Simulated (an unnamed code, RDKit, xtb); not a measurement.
# C2H8O3Si3: which of the isomers drawn lies lowest?, part 2 of 2

Which of a sample of isomers of C2H8O3Si3 is the most stable in the gas at 298.15 K, and what are its properties? The sample is small against all isomers, and the most stable one of this formula need not be in it.

xtb, the unnamed code and PySCF; isolated molecules. The steps go on from the part before.

## (10) c567a at MP2/def2-TZVPP

input.yaml reads:

```yaml
basis:
  gaussian:
    orbitals: def2-TZVPP
crystal:
  periodic: [false, false, false]
  atoms:
    - {symbol: C, position_ang: [1.770746, 1.557325, 0.701577]}
    - {symbol: C, position_ang: [1.108435, 0.391803, 0.776791]}
    - {symbol: O, position_ang: [0.453567, 0.675924, -1.992157]}
    - {symbol: O, position_ang: [-2.152337, 1.289534, -2.224905]}
    - {symbol: O, position_ang: [-1.362223, -0.532994, -0.418973]}
    - {symbol: Si, position_ang: [0.275870, -0.363240, -0.697958]}
    - {symbol: Si, position_ang: [-0.640186, 1.589925, -2.851660]}
    - {symbol: Si, position_ang: [-2.688681, 0.269565, -1.021612]}
    - {symbol: H, position_ang: [1.851194, 2.104803, -0.245631]}
    - {symbol: H, position_ang: [2.257936, 2.012290, 1.572687]}
    - {symbol: H, position_ang: [1.060643, -0.122636, 1.747645]}
    - {symbol: H, position_ang: [0.819714, -1.698272, -1.052424]}
    - {symbol: H, position_ang: [-0.604813, 1.190488, -4.281876]}
    - {symbol: H, position_ang: [-0.314087, 3.030702, -2.688716]}
    - {symbol: H, position_ang: [-3.641304, -0.715891, -1.593900]}
    - {symbol: H, position_ang: [-3.327912, 1.072189, 0.053067]}
correlation:
  method: mp2
  frozen_orbitals: {C: 1, O: 1, H: 0, Si: 5}
```

Launch:

```
$ dft run input.yaml --threads 2 --pin off --max-ram 5220MiB --events-out events.jsonl --progress --plain --runs-dir runs
```

Standard output:

```text
Warning: RAYON_NUM_THREADS=2 ignored (pool sized by the plan → 2); use --threads N
Functional definition: HF
  name "HF"
  exchange = exact_x
  correlation = 0
2324 factors; integrals over basis functions are off by at most 1.1e-3 eV
mean field evaluation 1: about -31890.3043 eV, gradient 6.2e1 eV
mean field evaluation 2: about -31890.8435 eV, gradient 6.3e1 eV
mean field evaluation 4: about -31898.5893 eV, gradient 5.2e0 eV
mean field evaluation 8: about -31898.7059 eV, gradient 2.3e-1 eV
mean field -31898.70615123 eV, -1172.2558293382 hartree, gradient 9.2e-6 eV, S^2 0.000000; 0 other end points of the search recorded, 0 dependent functions left out
20 core orbitals not correlated: weight in the atoms' cores, before any rotation towards them, 1.000 or more for the frozen orbitals, at most 0.000 for the correlated occupied ones
reference -31898.70615123 eV, -1172.2558293382 hartree; 23, 23 occupied and 350, 350 virtual orbitals, 2324 factors
second order -37.12678255 eV of doubles, -0.00000000 eV of singles
Total energy: -31935.83293379 eV, -1173.6202134316 hartree
```

Wall time 28 s (2 threads of Intel Xeon at 2.70GHz, shared host); peak memory 1.7 GiB.

## (11) c232a at CCSD(T)/def2-SVP

input.yaml reads:

```yaml
crystal:
  periodic: [false, false, false]
  atoms:
    - symbol: C
      position_ang: [1.236852, -1.060741, 2.015916]
    - symbol: C
      position_ang: [0.066411, -1.096203, 2.364636]
    - symbol: O
      position_ang: [-2.457272, 0.255307, 2.339125]
    - symbol: O
      position_ang: [-3.806325, 1.804520, 0.585178]
    - symbol: O
      position_ang: [-1.703340, 0.260692, -0.201082]
    - symbol: Si
      position_ang: [-1.699315, -1.123995, 2.871087]
    - symbol: Si
      position_ang: [-2.326444, 1.214587, 0.992567]
    - symbol: Si
      position_ang: [-0.438018, -0.093219, -1.217866]
    - symbol: H
      position_ang: [2.268478, -1.029916, 1.710920]
    - symbol: H
      position_ang: [-2.340834, -2.333550, 2.285575]
    - symbol: H
      position_ang: [-1.780989, -1.164119, 4.353642]
    - symbol: H
      position_ang: [-1.467606, 2.386828, 1.244448]
    - symbol: H
      position_ang: [-4.527821, 1.171321, 0.492728]
    - symbol: H
      position_ang: [-0.140200, -1.550418, -1.146816]
    - symbol: H
      position_ang: [0.778272, 0.688032, -0.841844]
    - symbol: H
      position_ang: [-0.823556, 0.258245, -2.615569]
basis:
  gaussian:
    orbitals: def2-SVP
correlation:
  method: ccsd_t
  frozen_orbitals: {C: 1, O: 1, H: 0, Si: 5}
```

Launch:

```
$ dft run input.yaml --threads 2 --pin off --max-ram 5220MiB --events-out events.jsonl --progress --plain --runs-dir runs
```

Standard output, shortened:

```text
Warning: RAYON_NUM_THREADS=2 ignored (pool sized by the plan → 2); use --threads N
[... 2 set-up lines as earlier in the session ...]
[...]
1580 factors; integrals over basis functions are off by at most 1.3e-3 eV
[...]
mean field -31876.93154854 eV, -1171.4556274485 hartree, gradient 1.2e-6 eV, S^2 0.000000; 0 other end points of the search recorded, 0 dependent functions left out
20 core orbitals not correlated: weight in the atoms' cores, before any rotation towards them, 1.000 or more for the frozen orbitals, at most 0.000 for the correlated occupied ones
reference -31876.93154854 eV, -1171.4556274485 hartree; 23, 23 occupied and 121, 121 virtual orbitals, 1580 factors
second order -29.47536834 eV of doubles, -0.00000000 eV of singles
cycle   1  -30.12739875 eV  change   -6.5e-1 eV  update   1.4e-1
[...]
cycle   9  -31.22954057 eV  change   -4.2e-5 eV  update   2.6e-5
perturbative correction -0.88339516 eV, -0.0324641732 hartree
Total energy: -31909.04448427 eV, -1172.6357560696 hartree
```

Run time: 76 s. Hardware: 2 threads of Intel Xeon at 2.70GHz, shared host; peak memory 1.6 GiB.

For c567a the log finds that unrestricted Hartree-Fock orbitals lie lower, a sign to watch the closed-shell reference there.

## (12) The ranking

Energies in kcal/mol from c567a; G adds the thermal terms to the CCSD(T)/def2-SVP + MP2/def2-TZVPP - MP2/def2-SVP energy. The columns left of the relaxed level are at the tight-binding geometries.

```tsv
label	SMILES	spin	GFN2-xTB	HF/STO-3G	r2SCAN-D4/def2-SVP	r2SCAN-D4/def2-SVP, relaxed	HF/def2-SVP	MP2/def2-SVP	CCSD(T)/def2-SVP + MP2/def2-TZVPP - MP2/def2-SVP	G	share at equilibrium	T1
c567a	C=C[SiH]1O[SiH2]O[SiH2]O1	singlet	0.0	0.0	0.0	0.0	0.0	0.0	0.0	0.0	100.0 %	0.013
c232a	C#C[SiH2]O[Si@H](O)O[SiH3]	singlet	60.2	61.2	59.6	61.6	58.4	55.6	57.8	50.5	< 0.1 %	0.013
c558d	C#C[Si@@H](O[SiH3])O[SiH2]O	singlet	60.2	65.1	63.2	62.9	60.1	56.5	59.2	52.3	< 0.1 %	0.013
```

Lowest found: c567a, `C=C[SiH]1O[SiH2]O[SiH2]O1`, a singlet. Bond lengths: C1–C2 1.343 Å, C2–Si6 1.854 Å, O3–Si6 1.669 Å, O5–Si6 1.670 Å, O3–Si7 1.664 Å, O4–Si7 1.664 Å, O4–Si8 1.666 Å, O5–Si8 1.663 Å, C1–H9 1.097 Å, C1–H10 1.097 Å, C2–H11 1.100 Å, Si6–H12 1.484 Å, Si7–H13 1.485 Å, Si7–H14 1.486 Å, Si8–H15 1.485 Å, Si8–H16 1.486 Å. Some angles: C1–C2–Si6 122.0°, C2–Si6–O3 108.4°, C2–Si6–O5 110.4°, O3–Si6–O5 107.3°, Si6–O3–Si7 132.2°, Si6–O5–Si8 132.3°, O3–Si7–O4 107.7°, Si7–O4–Si8 132.5°, O4–Si8–O5 107.5°, C1–C2–H11 118.5°.

```xyz
16

C     1.7707    1.5573    0.7016
C     1.1084    0.3918    0.7768
O     0.4536    0.6759   -1.9922
O    -2.1523    1.2895   -2.2249
O    -1.3622   -0.5330   -0.4190
Si    0.2759   -0.3632   -0.6980
Si   -0.6402    1.5899   -2.8517
Si   -2.6887    0.2696   -1.0216
H     1.8512    2.1048   -0.2456
H     2.2579    2.0123    1.5727
H     1.0606   -0.1226    1.7476
H     0.8197   -1.6983   -1.0524
H    -0.6048    1.1905   -4.2819
H    -0.3141    3.0307   -2.6887
H    -3.6413   -0.7159   -1.5939
H    -3.3279    1.0722    0.0531
```

## (13) Results

This closing draws on all 2 parts.

| quantity | value |
| --- | --- |
| lowest structure found | C=C[SiH]1O[SiH2]O[SiH2]O1, singlet |
| next finalist | C#C[SiH2]O[Si@H](O)O[SiH3], singlet, 50.5 kcal/mol higher in G |
| share at equilibrium, among the finalists | 100.0 % |
| funnel | 19 starts, 19 minima at GFN2-xTB, 7 screening runs, 3 relaxed, 3 ranked |

The search ends on `C=C[SiH]1O[SiH2]O[SiH2]O1`. The margin of 50.5 kcal/mol over the next finalist is beyond the usual error of the last level; it says nothing of structures that weren't ranked. GFN2-xTB, HF/STO-3G, r2SCAN-D4/def2-SVP, r2SCAN-D4/def2-SVP, relaxed, HF/def2-SVP and MP2/def2-SVP already put its bonding pattern lowest among the structures in one piece. Lowest found is not proven lowest: the search is finite, and each finalist counts with one conformer. Only 7 drawn patterns were tried, so whole families of isomers are missing, and the result ranks this sample alone. The lowest isomer need not be the one that is made and kept in a bottle, which depends on barriers.
